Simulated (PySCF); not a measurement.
# C2N2Yb (Yb(CN)2): the cost of one run

Program: PySCF 2.14.0. Level of theory: PBE0, Yb lcecp-0-SVP with ECP60, C def2-SVP, N def2-SVP; scalar-relativistic core potentials, no spin–orbit coupling. These are calculated values, not measurements.

### Step 1. Where the work starts

5 atoms, charge 0, spin multiplicity 1.

Bond lengths: Yb1–C2 2.544 Å, Yb1–C4 2.544 Å, C2–N3 1.170 Å, C4–N5 1.170 Å. Angles: C2–Yb1–C4 131.8°, Yb1–C2–N3 180.0°, Yb1–C4–N5 180.0°.

Coordinates:

```
atom     x (Å)    y (Å)    z (Å)
 Yb1   0.00000  0.00000  0.00000
  C2   2.32170  0.00000  1.03900
  N3   3.38970  0.00000  1.51700
  C4  -2.32170  0.00000  1.03900
  N5  -3.38970  0.00000  1.51700
```

Formal oxidation states: Yb +2. Each metal's 14 4f electrons lie in its core potential, so multiplicities, spins and levels count the valence alone.

### Step 2. SCF at the start, singlet

Input file run.py (the lines that set the calculation):

```python
mol = gto.M(atom='''
Yb     0.00000     0.00000     0.00000
C      2.32170     0.00000     1.03900
N      3.38970     0.00000     1.51700
C     -2.32170     0.00000     1.03900
N     -3.38970     0.00000     1.51700''',
    basis={'Yb': 'lcecp-0-SVP', 'C': 'def2-SVP', 'N': 'def2-SVP'},
    ecp={'Yb': 'lcecp-0-SVP'},
    charge=0, spin=0)
mf = dft.RKS(mol, xc='PBE0')
mf.grids.atom_grid = (50, 194)  # f atoms: unpruned, at least (60, 302)
mf = mf.density_fit()  # fitting sets: Yb AutoAux, C def2-universal-JKFIT, N def2-universal-JKFIT
mf.conv_tol = 1e-08; mf.max_cycle = 55
mf.kernel(dm0)  # dm0: free metal ions and neutral atoms
```

Launch:

```console
$ OMP_NUM_THREADS=2 python run.py
```

**Question.** How long does this run take on 2 threads of Intel Xeon Platinum 8375C at 2.90GHz (Ice Lake), shared host, and how much memory does it need?

About 2.9 s, with a peak of 0.43 GiB.
